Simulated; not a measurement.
# In2S: from a guess to a relaxed structure

Where does this trial cell of In2S go when cell and atoms are let free?

Computed with an electronic-structure code (DFT PBE, scalar-relativistic, plane waves, PAW, unless a step's input says otherwise).

## (1) The structure to begin with

Symmetry: P-4m2, No. 115, tetragonal system. The conventional cell has a = 3.534 Å, b = 3.534 Å, c = 4.998 Å, α = 90.00°, β = 90.00°, γ = 90.00°. Around In (site symmetry 2mm) lie 2 S at 2.16 Å. S (site symmetry -4m2) has 4 In at 2.16 Å as nearest neighbours.

As a file:

```cif
data_structure
_symmetry_space_group_name_H-M 'P 1'
_symmetry_Int_Tables_number 1
_cell_length_a 3.5343
_cell_length_b 3.5343
_cell_length_c 4.9983
_cell_angle_alpha 90.000
_cell_angle_beta 90.000
_cell_angle_gamma 90.000
_cell_volume 62.44
loop_
_atom_site_label
_atom_site_type_symbol
_atom_site_fract_x
_atom_site_fract_y
_atom_site_fract_z
_atom_site_occupancy
In1 In 0.50000 0.00000 0.75000 1
In2 In 0.00000 0.50000 0.25000 1
S1 S 0.00000 0.00000 0.00000 1
```

Recipe of the guess: ordered vacancies on the anion sites of zinc blende (P-4m2, No. 115). The dimensions are guesses.

## (2) Probe: one point on a coarse mesh

File input.yaml:

```yaml
crystal:
  lattice:
    - [3.53432133, 0.0, 0.0]
    - [0.0, 3.53432133, 0.0]
    - [0.0, 0.0, 4.99828516]
  atoms:
    - { symbol: In, position: [0.5, 0.0, 0.75] }
    - { symbol: In, position: [0.0, 0.5, 0.25] }
    - { symbol: S, position: [0.0, 0.0, 0.0] }
basis:
  ecutwfc: 420
kpoints:
  mp_grid: { grid: [6, 6, 4] }
hamiltonian:
  xc: pbe
scf:
  occupations: { method: gaussian, width: 0.1 }
  lower_state_search: "off"
output:
  forces: true
  stress: true
  eigenvalues: true
```

Launch:

```
$ dft run input.yaml --threads 1 --pin off --max-ram 2048MiB --backend cpu --events-out ev --progress --plain --runs-dir out
```

What it wrote, cut to the lines that bear on the results:

```text
Warning: RAYON_NUM_THREADS=1 ignored (pool sized by the plan → 1); use --threads N
[...]
Pseudopotentials: kind: paw
Pseudopotential: In, paw, valence charge 13, recommended cutoff 420 eV (normal), In.paw
Pseudopotential: S, paw, valence charge 6, recommended cutoff 420 eV (normal), S.paw
Functional definition: PBE
[...]
Crystal: 3 atoms, lattice volume = 62.436 Å³
Basis set: ecut = 420 eV, 1229 PW (Γ), exchange–correlation on 48×48×72 points (8 copies of the dense FFT grid, shifted against one another)
Bands: 20, of which v1, the nominal top of the filled ones, is band 16 counted from 1 (15 counted from 0)
Symmetry: 8 space group operations
Space group: P-4m2 (ITA 115), of the structure as read, at distance tolerance 4.0e-5 Å
[...]
Free energy (F): -12093.347566 eV
[...]
E sigma→0 (E₀):  -12093.342580 eV
Entropy (-TS):   -0.009972 eV (-3.324 meV/atom)
Fermi energy:    11.867158 eV
[...]
--- Forces (eV/Å), atoms counted from 1 ---
  atom   1  In     0.00000000     0.00000000    -8.10216905
  atom   2  In     0.00000000     0.00000000     8.10216905
  atom   3  S     -0.00000000     0.00000000     0.00000000
[...]
--- Stress (GPa, compression-positive) ---
       45.180867       0.000000       0.000000
        0.000000      45.180867       0.000000
       -0.000000       0.000000      50.765719
  P = ⅓ Tr σ = 47.0425 GPa (470.425 kbar)
--- Band table (eV; the first three rows and the last of 30) ---
  k-point 0: bands = ["-6.6056", "-4.2162", "-4.2027", "-4.2027", "-3.6284", "-3.5636", "-3.5434", "-3.4121", "-3.3800", "-3.3800", "-2.9207", "4.1582", "6.0893", "6.7490", "6.7490", "12.1795", "13.2945", "15.7368", "16.8305", "16.8305"]
[...]
```

Wall time 3.6 s (1 thread of Arm Neoverse V1, shared host); peak memory 0.33 GiB.

Read-out: pressure 47.0 GPa, largest force 8.10 eV/Å, gap on this mesh none (metal). A guess like this is first relaxed loosely on the coarse mesh.

(Continued in part 2 of 3.)
